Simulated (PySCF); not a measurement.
**InSi⁺ (triplet): changing the method**

Starting from one script, swap the method and compare what comes out for InSi⁺ (triplet).

Computed with PySCF 2.14.0. Level: method and basis as typed in the scripts.

4 further runs of the same task are left out: 2 for a known fault of the program, 2 that didn't finish.

## Step 1: The starting structure

InSi⁺ (triplet): 2 atoms, charge 1, spin multiplicity 3.

Bond lengths: In1–Si2 2.605 Å.

## Step 2: The base run

File input.py:

```python
from pyscf import gto, scf, tdscf

mol = gto.M(
    atom='In 0 0 0; Si 0 0 2.605',
    basis='x2c-svpall',
    charge=1,
    spin=2,
    verbose=4,
)
mf = scf.UHF(mol)
mf = mf.sfx2c1e()
mf.kernel()
td = tdscf.TDA(mf)
td.nstates = 4
td.kernel()
td.analyze()
mf.dip_moment()
print('orbital energies (hartree):', [e[max(0, n-3):n+3].round(4) for e, n in zip(mf.mo_energy, mol.nelec)])
```

On the command line:

```
> OMP_NUM_THREADS=1 python input.py
```

What it wrote:

```text
PySCF version 2.14.0

[INPUT] verbose = 4
[INPUT] num. atoms = 2
[INPUT] num. electrons = 62
[INPUT] charge = 1
[INPUT] spin (= nelec alpha-beta = 2S) = 2
[INPUT] symmetry False subgroup None
[INPUT] Mole.unit = angstrom
[INPUT] Symbol           X                Y                Z      unit          X                Y                Z       unit  Magmom
[INPUT]  1 In     0.000000000000   0.000000000000   0.000000000000 AA    0.000000000000   0.000000000000   0.000000000000 Bohr   0.0
[INPUT]  2 Si     0.000000000000   0.000000000000   2.605000000000 AA    0.000000000000   0.000000000000   4.922736554492 Bohr   0.0

nuclear repulsion = 139.353384526342
number of shells = 6
number of NR pGTOs = 141
number of NR cGTOs = 54
basis = x2c-svpall
ecp = {}

******** <class 'pyscf.x2c.sfx2c1e.sfX2C1eUHF'> ********
method = sfX2C1eUHF
initial guess = minao
damping factor = 0
level_shift factor = 0
DIIS = <class 'pyscf.scf.diis.CDIIS'>
diis_start_cycle = 1
diis_space = 8
diis_damp = 0
SCF conv_tol = 1e-09
SCF conv_tol_grad = None
SCF max_cycles = 50
direct_scf = True
direct_scf_tol = 1e-13
number electrons alpha = 32  beta = 30

******** <class 'pyscf.x2c.sfx2c1e.SpinFreeX2CHelper'> ********
approx = 1e
xuncontract = 1
Set gradient conv threshold to 3.16228e-05
init E= -6166.85344817636
[... the frontier-level lines of each cycle are left out ...]

cycle= 1 E= -6166.83238961783  delta_E= 0.0211  |g|= 0.146  |ddm|= 1.05
cycle= 2 E= -6166.862796043  delta_E= -0.0304  |g|= 0.0482  |ddm|= 0.535
cycle= 3 E= -6166.86671077473  delta_E= -0.00391  |g|= 0.0216  |ddm|= 0.153
cycle= 4 E= -6166.8686656819  delta_E= -0.00195  |g|= 0.0111  |ddm|= 0.108
cycle= 5 E= -6166.86933774435  delta_E= -0.000672  |g|= 0.0066  |ddm|= 0.0696
cycle= 6 E= -6166.86961908855  delta_E= -0.000281  |g|= 0.00508  |ddm|= 0.042
cycle= 7 E= -6166.86980655813  delta_E= -0.000187  |g|= 0.00474  |ddm|= 0.0306
cycle= 8 E= -6166.87031837366  delta_E= -0.000512  |g|= 0.00386  |ddm|= 0.0948
cycle= 9 E= -6166.87087955196  delta_E= -0.000561  |g|= 0.00338  |ddm|= 0.251
cycle= 10 E= -6166.87088365086  delta_E= -4.1e-06  |g|= 0.00133  |ddm|= 0.0747
cycle= 11 E= -6166.87090320161  delta_E= -1.96e-05  |g|= 0.00127  |ddm|= 0.0743
cycle= 12 E= -6166.87091688522  delta_E= -1.37e-05  |g|= 0.000154  |ddm|= 0.028
cycle= 13 E= -6166.87091504208  delta_E= 1.84e-06  |g|= 0.000409  |ddm|= 0.0119
cycle= 14 E= -6166.87091704084  delta_E= -2e-06  |g|= 4.63e-05  |ddm|= 0.0109
cycle= 15 E= -6166.87091705421  delta_E= -1.34e-08  |g|= 1.22e-05  |ddm|= 0.000421
cycle= 16 E= -6166.87091705181  delta_E= 2.4e-09  |g|= 1.58e-05  |ddm|= 0.000323
cycle= 17 E= -6166.87091705499  delta_E= -3.18e-09  |g|= 6.02e-07  |ddm|= 0.000425
cycle= 18 E= -6166.87091705499  delta_E= -3.64e-12  |g|= 1.66e-07  |ddm|= 1.92e-05
Extra cycle  E= -6166.87091705499  delta_E= -1.82e-12  |g|= 1.01e-07  |ddm|= 5.72e-07
converged SCF energy = -6166.87091705499  <S^2> = 2.1800491  2S+1 = 3.1177229

******** <class 'pyscf.tdscf.uhf.TDA'> for <class 'pyscf.x2c.sfx2c1e.sfX2C1eUHF'> ********
nstates = 4
deg_eia_thresh = 1.000e-03
wfnsym = None
conv_tol = 1e-05
eigh lindep = 1e-12
eigh level_shift = 0
eigh max_cycle = 100

Excitation energies (eV)
[0.56228533 0.56228533 2.87302502 3.79184322]

** Excitation energies and oscillator strengths **
Excited State   1:      0.56229 eV   2205.01 nm  f=0.0005
      32a ->   33a     -0.96407
      32a ->   36a     -0.23361
Excited State   2:      0.56229 eV   2205.01 nm  f=0.0005
      31a ->   33a     -0.96407
      31a ->   36a     -0.23361
Excited State   3:      2.87303 eV    431.55 nm  f=0.0007
      30a ->   33a      0.50593
      31a ->   34a      0.15677
      32a ->   35a      0.15677
      29b ->   31b     -0.16213
      30b ->   31b      0.78076
Excited State   4:      3.79184 eV    326.98 nm  f=0.0000
      31a ->   34a     -0.40890
      31a ->   35a      0.56772
      32a ->   34a      0.56772
      32a ->   35a      0.40890

** Transition electric dipole moments (AU) **
state          X           Y           Z        Dip. S.      Osc.
  1        -0.1832     -0.0328      0.0000      0.0347      0.0005
  2         0.0328     -0.1832      0.0000      0.0347      0.0005
  3         0.0000      0.0000      0.1009      0.0102      0.0007
  4         0.0000     -0.0000     -0.0000      0.0000      0.0000

** Transition velocity dipole moments (imaginary part, AU) **
state          X           Y           Z        Dip. S.      Osc.
  1        -0.0282     -0.0050      0.0000      0.0008      0.0264
  2         0.0050     -0.0282     -0.0000      0.0008      0.0264
  3        -0.0000      0.0000      0.0109      0.0001      0.0007
  4        -0.0000      0.0000      0.0000      0.0000      0.0000

** Transition magnetic dipole moments (imaginary part, AU) **
state          X           Y           Z
  1         0.0800     -0.4474     -0.0000
  2         0.4474      0.0800      0.0000
  3         0.0000     -0.0000      0.0000
  4        -0.0000     -0.0000      0.0000
Dipole moment(X, Y, Z, Debye): -0.00000, -0.00000,  2.50379
orbital energies (hartree): [array([-0.6133, -0.4948, -0.4948, -0.233 , -0.1599, -0.1599]), array([-1.2855, -0.7304, -0.5761, -0.2112, -0.1842, -0.1842])]
```

Run time: 6.4 s. Hardware: 1 thread of Intel Xeon Platinum 8488C, shared host; peak memory 0.15 GiB.

In short: E(SCF) = -6166.870917 Eh, ⟨S²⟩ = 2.180, excitations 0.56, 0.56, 2.87, 3.79 eV.

The bond length is a typed value, not an optimised one. The dipole of an ion depends on the origin. The triplet is typed in the script; nothing here shows that it is the ground state.

## Step 3: Number of roots 15

Run 1 changes number of roots: 4 → 15.

input.py: that of step 2 with these lines changed.

```diff
@@ -13,3 +13,3 @@
 td = tdscf.TDA(mf)
-td.nstates = 4
+td.nstates = 15
 td.kernel()
```

On the command line:

```
> OMP_NUM_THREADS=1 python input.py
```

What it wrote:

```text
PySCF version 2.14.0

[INPUT] verbose = 4
[INPUT] num. atoms = 2
[INPUT] num. electrons = 62
[INPUT] charge = 1
[INPUT] spin (= nelec alpha-beta = 2S) = 2
[INPUT] symmetry False subgroup None
[INPUT] Mole.unit = angstrom
[INPUT] Symbol           X                Y                Z      unit          X                Y                Z       unit  Magmom
[INPUT]  1 In     0.000000000000   0.000000000000   0.000000000000 AA    0.000000000000   0.000000000000   0.000000000000 Bohr   0.0
[INPUT]  2 Si     0.000000000000   0.000000000000   2.605000000000 AA    0.000000000000   0.000000000000   4.922736554492 Bohr   0.0

nuclear repulsion = 139.353384526342
number of shells = 6
number of NR pGTOs = 141
number of NR cGTOs = 54
basis = x2c-svpall
ecp = {}

******** <class 'pyscf.x2c.sfx2c1e.sfX2C1eUHF'> ********
method = sfX2C1eUHF
initial guess = minao
damping factor = 0
level_shift factor = 0
DIIS = <class 'pyscf.scf.diis.CDIIS'>
diis_start_cycle = 1
diis_space = 8
diis_damp = 0
SCF conv_tol = 1e-09
SCF conv_tol_grad = None
SCF max_cycles = 50
direct_scf = True
direct_scf_tol = 1e-13
number electrons alpha = 32  beta = 30

******** <class 'pyscf.x2c.sfx2c1e.SpinFreeX2CHelper'> ********
approx = 1e
xuncontract = 1
Set gradient conv threshold to 3.16228e-05
init E= -6166.85344817636
[... the frontier-level lines of each cycle are left out ...]

cycle= 1 E= -6166.83238961783  delta_E= 0.0211  |g|= 0.146  |ddm|= 1.05
cycle= 2 E= -6166.862796043  delta_E= -0.0304  |g|= 0.0482  |ddm|= 0.535
cycle= 3 E= -6166.86671077473  delta_E= -0.00391  |g|= 0.0216  |ddm|= 0.153
cycle= 4 E= -6166.8686656819  delta_E= -0.00195  |g|= 0.0111  |ddm|= 0.108
cycle= 5 E= -6166.86933774435  delta_E= -0.000672  |g|= 0.0066  |ddm|= 0.0696
cycle= 6 E= -6166.86961908855  delta_E= -0.000281  |g|= 0.00508  |ddm|= 0.042
cycle= 7 E= -6166.86980655813  delta_E= -0.000187  |g|= 0.00474  |ddm|= 0.0306
cycle= 8 E= -6166.87031837366  delta_E= -0.000512  |g|= 0.00386  |ddm|= 0.0948
cycle= 9 E= -6166.87087955196  delta_E= -0.000561  |g|= 0.00338  |ddm|= 0.251
cycle= 10 E= -6166.87088365086  delta_E= -4.1e-06  |g|= 0.00133  |ddm|= 0.0747
cycle= 11 E= -6166.87090320161  delta_E= -1.96e-05  |g|= 0.00127  |ddm|= 0.0743
cycle= 12 E= -6166.87091688522  delta_E= -1.37e-05  |g|= 0.000154  |ddm|= 0.028
cycle= 13 E= -6166.87091504208  delta_E= 1.84e-06  |g|= 0.000409  |ddm|= 0.0119
cycle= 14 E= -6166.87091704084  delta_E= -2e-06  |g|= 4.63e-05  |ddm|= 0.0109
cycle= 15 E= -6166.87091705421  delta_E= -1.34e-08  |g|= 1.22e-05  |ddm|= 0.000421
cycle= 16 E= -6166.87091705181  delta_E= 2.4e-09  |g|= 1.58e-05  |ddm|= 0.000323
cycle= 17 E= -6166.87091705499  delta_E= -3.18e-09  |g|= 6.02e-07  |ddm|= 0.000425
cycle= 18 E= -6166.87091705499  delta_E= -3.64e-12  |g|= 1.66e-07  |ddm|= 1.92e-05
Extra cycle  E= -6166.87091705499  delta_E= -1.82e-12  |g|= 1.01e-07  |ddm|= 5.72e-07
converged SCF energy = -6166.87091705499  <S^2> = 2.1800491  2S+1 = 3.1177229

******** <class 'pyscf.tdscf.uhf.TDA'> for <class 'pyscf.x2c.sfx2c1e.sfX2C1eUHF'> ********
nstates = 15
deg_eia_thresh = 1.000e-03
wfnsym = None
conv_tol = 1e-05
eigh lindep = 1e-12
eigh level_shift = 0
eigh max_cycle = 100

Excitation energies (eV)
[0.56228533 0.56228533 2.87302502 3.79184322 3.79184322 3.9156912
 3.94991056 4.21938198 4.21938198 5.6526286  5.6526286  6.14699308
 6.80198627 7.03713694 7.03713694]

** Excitation energies and oscillator strengths **
Excited State   1:      0.56229 eV   2205.01 nm  f=0.0005
      32a ->   33a     -0.96402
      32a ->   36a     -0.23360
Excited State   2:      0.56229 eV   2205.01 nm  f=0.0005
      31a ->   33a     -0.96402
      31a ->   36a     -0.23360
Excited State   3:      2.87303 eV    431.55 nm  f=0.0007
      30a ->   33a      0.50593
      31a ->   34a      0.15677
      32a ->   35a      0.15677
      29b ->   31b     -0.16213
      30b ->   31b      0.78076
Excited State   4:      3.79184 eV    326.98 nm  f=0.0000
      31a ->   34a     -0.40627
      31a ->   35a      0.56961
      32a ->   34a      0.56961
      32a ->   35a      0.40627
Excited State   5:      3.79184 eV    326.98 nm  f=0.0000
      31a ->   34a     -0.56961
      31a ->   35a     -0.40627
      32a ->   34a     -0.40627
      32a ->   35a      0.56961
Excited State   6:      3.91569 eV    316.63 nm  f=0.0008
      30a ->   33a     -0.60325
      31a ->   34a      0.45878
      31a ->   35a     -0.26203
      32a ->   34a      0.26203
      32a ->   35a      0.45878
      29b ->   31b     -0.19931
Excited State   7:      3.94991 eV    313.89 nm  f=0.0000
      31a ->   34a      0.34772
      31a ->   35a      0.60881
      32a ->   34a     -0.60881
      32a ->   35a      0.34772
Excited State   8:      4.21938 eV    293.84 nm  f=0.0070
      30a ->   34a     -0.35574
      29b ->   32b      0.11081
      29b ->   34b     -0.12859
      30b ->   32b      0.89985
Excited State   9:      4.21938 eV    293.84 nm  f=0.0070
      30a ->   35a      0.35574
      29b ->   33b     -0.11081
      29b ->   35b      0.12859
      30b ->   33b     -0.89985
Excited State  10:      5.65263 eV    219.34 nm  f=0.0002
      30a ->   34a     -0.63633
      31a ->   36a      0.12653
      29b ->   32b      0.36893
      29b ->   34b      0.21882
      30b ->   32b     -0.29078
      30b ->   34b     -0.51559
Excited State  11:      5.65263 eV    219.34 nm  f=0.0002
      30a ->   35a     -0.63633
      32a ->   36a      0.12653
      29b ->   33b      0.36893
      29b ->   35b      0.21882
      30b ->   33b     -0.29078
      30b ->   35b     -0.51559
Excited State  12:      6.14699 eV    201.70 nm  f=1.0363
      29a ->   33a     -0.26264
      30a ->   33a     -0.42861
      30a ->   36a      0.14837
      31a ->   34a     -0.34137
      31a ->   35a      0.19497
      32a ->   34a     -0.19497
      32a ->   35a     -0.34137
      29b ->   31b     -0.46676
      29b ->   36b      0.13770
      30b ->   31b      0.29676
      30b ->   36b     -0.20603
Excited State  13:      6.80199 eV    182.28 nm  f=1.1548
      29a ->   33a     -0.19103
      30a ->   33a      0.40732
      30a ->   36a      0.18659
      31a ->   34a      0.11858
      32a ->   35a      0.11858
      29b ->   31b     -0.60231
      30b ->   31b     -0.49819
      30b ->   36b     -0.25732
Excited State  14:      7.03714 eV    176.19 nm  f=0.0634
      30a ->   34a      0.16084
      30a ->   35a      0.13338
      31a ->   36a      0.32128
      32a ->   33a     -0.21042
      32a ->   36a      0.85473
      32a ->   43a      0.15549
      30b ->   32b      0.12707
Excited State  15:      7.03714 eV    176.19 nm  f=0.0634
      30a ->   34a     -0.13338
      30a ->   35a      0.16084
      31a ->   33a      0.21042
      31a ->   36a     -0.85473
      31a ->   43a     -0.15549
      32a ->   36a      0.32128
      30b ->   33b      0.12707

** Transition electric dipole moments (AU) **
state          X           Y           Z        Dip. S.      Osc.
  1        -0.1833     -0.0325      0.0000      0.0347      0.0005
  2         0.0325     -0.1833      0.0000      0.0347      0.0005
  3         0.0000      0.0000      0.1009      0.0102      0.0007
  4         0.0000     -0.0000     -0.0000      0.0000      0.0000
  5        -0.0000     -0.0000      0.0000      0.0000      0.0000
  6        -0.0000     -0.0000      0.0937      0.0088      0.0008
  7        -0.0000      0.0000     -0.0000      0.0000      0.0000
  8         0.0840      0.2454      0.0000      0.0673      0.0070
  9        -0.2454      0.0840      0.0000      0.0673      0.0070
 10        -0.0120     -0.0349      0.0000      0.0014      0.0002
 11        -0.0349      0.0120     -0.0000      0.0014      0.0002
 12        -0.0000     -0.0000      2.6231      6.8809      1.0363
 13         0.0000      0.0000     -2.6324      6.9295      1.1548
 14         0.5100      0.3284      0.0000      0.3679      0.0634
 15         0.3284     -0.5100     -0.0000      0.3679      0.0634

** Transition velocity dipole moments (imaginary part, AU) **
state          X           Y           Z        Dip. S.      Osc.
  1        -0.0282     -0.0050      0.0000      0.0008      0.0264
  2         0.0050     -0.0282     -0.0000      0.0008      0.0264
  3        -0.0000      0.0000      0.0109      0.0001      0.0007
  4        -0.0000      0.0000      0.0000      0.0000      0.0000
  5         0.0000      0.0000     -0.0000      0.0000      0.0000
  6        -0.0000     -0.0000      0.0515      0.0027      0.0123
  7        -0.0000     -0.0000     -0.0000      0.0000      0.0000
  8         0.0077      0.0224      0.0000      0.0006      0.0024
  9        -0.0224      0.0077      0.0000      0.0006      0.0024
 10         0.0107      0.0311      0.0000      0.0011      0.0035
 11         0.0311     -0.0107     -0.0000      0.0011      0.0035
 12         0.0000     -0.0000      0.3293      0.1085      0.3201
 13         0.0000      0.0000     -0.4135      0.1710      0.4561
 14         0.1020      0.0657      0.0000      0.0147      0.0379
 15         0.0657     -0.1020     -0.0000      0.0147      0.0379

** Transition magnetic dipole moments (imaginary part, AU) **
state          X           Y           Z
  1         0.0794     -0.4476     -0.0000
  2         0.4476      0.0794      0.0000
  3         0.0000     -0.0000      0.0000
  4        -0.0000     -0.0000      0.0000
  5        -0.0000      0.0000      0.0000
  6         0.0000     -0.0000      0.0000
  7        -0.0000     -0.0000      0.0000
  8        -0.7950      0.2723     -0.0000
  9        -0.2723     -0.7950      0.0000
 10         0.4808     -0.1648     -0.0000
 11        -0.1648     -0.4808     -0.0000
 12         0.0000     -0.0000      0.0000
 13         0.0000      0.0000      0.0000
 14        -0.0746      0.1158      0.0000
 15         0.1158      0.0746      0.0000
Dipole moment(X, Y, Z, Debye): -0.00000, -0.00000,  2.50379
orbital energies (hartree): [array([-0.6133, -0.4948, -0.4948, -0.233 , -0.1599, -0.1599]), array([-1.2855, -0.7304, -0.5761, -0.2112, -0.1842, -0.1842])]
```

Run time: 8 s. Hardware: 1 thread of Intel Xeon Platinum 8488C, shared host; peak memory 0.15 GiB.

This run: E(SCF) = -6166.870917 Eh (no change), ⟨S²⟩ = 2.180, excitations 0.56, 0.56, 2.87, 3.79, 3.79 eV.

The absorption lines that the run found.

| excitation energy (eV) | relative intensity |
| --- | --- |
| 4.22 | 1 |
| 6.15 | 90 |
| 6.80 | 100 |
| 7.04 | 11 |

## Step 4: Polarisability

Run 2 changes step after the SCF: tda → polarizability.

input.py: that of step 2 with these lines changed.

```diff
@@ -1,2 +1,3 @@
-from pyscf import gto, scf, tdscf
+from pyscf import gto, scf
+from pyscf.prop.polarizability import uhf as pol
 
@@ -12,6 +13,4 @@
 mf.kernel()
-td = tdscf.TDA(mf)
-td.nstates = 4
-td.kernel()
-td.analyze()
+print('polarizability (a.u.)')
+print(pol.Polarizability(mf).polarizability().round(4))
 mf.dip_moment()
```

On the command line:

```
> OMP_NUM_THREADS=1 python input.py
```

What it wrote:

```text
PySCF version 2.14.0

[INPUT] verbose = 4
[INPUT] num. atoms = 2
[INPUT] num. electrons = 62
[INPUT] charge = 1
[INPUT] spin (= nelec alpha-beta = 2S) = 2
[INPUT] symmetry False subgroup None
[INPUT] Mole.unit = angstrom
[INPUT] Symbol           X                Y                Z      unit          X                Y                Z       unit  Magmom
[INPUT]  1 In     0.000000000000   0.000000000000   0.000000000000 AA    0.000000000000   0.000000000000   0.000000000000 Bohr   0.0
[INPUT]  2 Si     0.000000000000   0.000000000000   2.605000000000 AA    0.000000000000   0.000000000000   4.922736554492 Bohr   0.0

nuclear repulsion = 139.353384526342
number of shells = 6
number of NR pGTOs = 141
number of NR cGTOs = 54
basis = x2c-svpall
ecp = {}

******** <class 'pyscf.x2c.sfx2c1e.sfX2C1eUHF'> ********
method = sfX2C1eUHF
initial guess = minao
damping factor = 0
level_shift factor = 0
DIIS = <class 'pyscf.scf.diis.CDIIS'>
diis_start_cycle = 1
diis_space = 8
diis_damp = 0
SCF conv_tol = 1e-09
SCF conv_tol_grad = None
SCF max_cycles = 50
direct_scf = True
direct_scf_tol = 1e-13
number electrons alpha = 32  beta = 30

******** <class 'pyscf.x2c.sfx2c1e.SpinFreeX2CHelper'> ********
approx = 1e
xuncontract = 1
Set gradient conv threshold to 3.16228e-05
init E= -6166.85344817636
[... the frontier-level lines of each cycle are left out ...]

cycle= 1 E= -6166.83238961783  delta_E= 0.0211  |g|= 0.146  |ddm|= 1.05
cycle= 2 E= -6166.862796043  delta_E= -0.0304  |g|= 0.0482  |ddm|= 0.535
cycle= 3 E= -6166.86671077473  delta_E= -0.00391  |g|= 0.0216  |ddm|= 0.153
cycle= 4 E= -6166.8686656819  delta_E= -0.00195  |g|= 0.0111  |ddm|= 0.108
cycle= 5 E= -6166.86933774435  delta_E= -0.000672  |g|= 0.0066  |ddm|= 0.0696
cycle= 6 E= -6166.86961908855  delta_E= -0.000281  |g|= 0.00508  |ddm|= 0.042
cycle= 7 E= -6166.86980655813  delta_E= -0.000187  |g|= 0.00474  |ddm|= 0.0306
cycle= 8 E= -6166.87031837366  delta_E= -0.000512  |g|= 0.00386  |ddm|= 0.0948
cycle= 9 E= -6166.87087955196  delta_E= -0.000561  |g|= 0.00338  |ddm|= 0.251
cycle= 10 E= -6166.87088365086  delta_E= -4.1e-06  |g|= 0.00133  |ddm|= 0.0747
cycle= 11 E= -6166.87090320161  delta_E= -1.96e-05  |g|= 0.00127  |ddm|= 0.0743
cycle= 12 E= -6166.87091688522  delta_E= -1.37e-05  |g|= 0.000154  |ddm|= 0.028
cycle= 13 E= -6166.87091504208  delta_E= 1.84e-06  |g|= 0.000409  |ddm|= 0.0119
cycle= 14 E= -6166.87091704084  delta_E= -2e-06  |g|= 4.63e-05  |ddm|= 0.0109
cycle= 15 E= -6166.87091705421  delta_E= -1.34e-08  |g|= 1.22e-05  |ddm|= 0.000421
cycle= 16 E= -6166.87091705181  delta_E= 2.4e-09  |g|= 1.58e-05  |ddm|= 0.000323
cycle= 17 E= -6166.87091705499  delta_E= -3.18e-09  |g|= 6.02e-07  |ddm|= 0.000425
cycle= 18 E= -6166.87091705499  delta_E= -3.64e-12  |g|= 1.66e-07  |ddm|= 1.92e-05
Extra cycle  E= -6166.87091705499  delta_E= -1.82e-12  |g|= 1.01e-07  |ddm|= 5.72e-07
converged SCF energy = -6166.87091705499  <S^2> = 2.1800491  2S+1 = 3.1177229
polarizability (a.u.)
Isotropic polarizability 75.2274209594
Polarizability anisotropy 40.550325373
[[ 61.7106   0.      -0.    ]
 [  0.      61.7106  -0.    ]
 [ -0.      -0.     102.261 ]]
Dipole moment(X, Y, Z, Debye): -0.00000, -0.00000,  2.50379
orbital energies (hartree): [array([-0.6133, -0.4948, -0.4948, -0.233 , -0.1599, -0.1599]), array([-1.2855, -0.7304, -0.5761, -0.2112, -0.1842, -0.1842])]
```

Wall time 2.8 s (1 thread of Intel Xeon Platinum 8488C, shared host).

Outcome: E(SCF) = -6166.870917 Eh (no change), ⟨S²⟩ = 2.180, α(xx, yy, zz) = 61.7, 61.7, 102.3 bohr³.

(Part 1 of 2 ends here.)
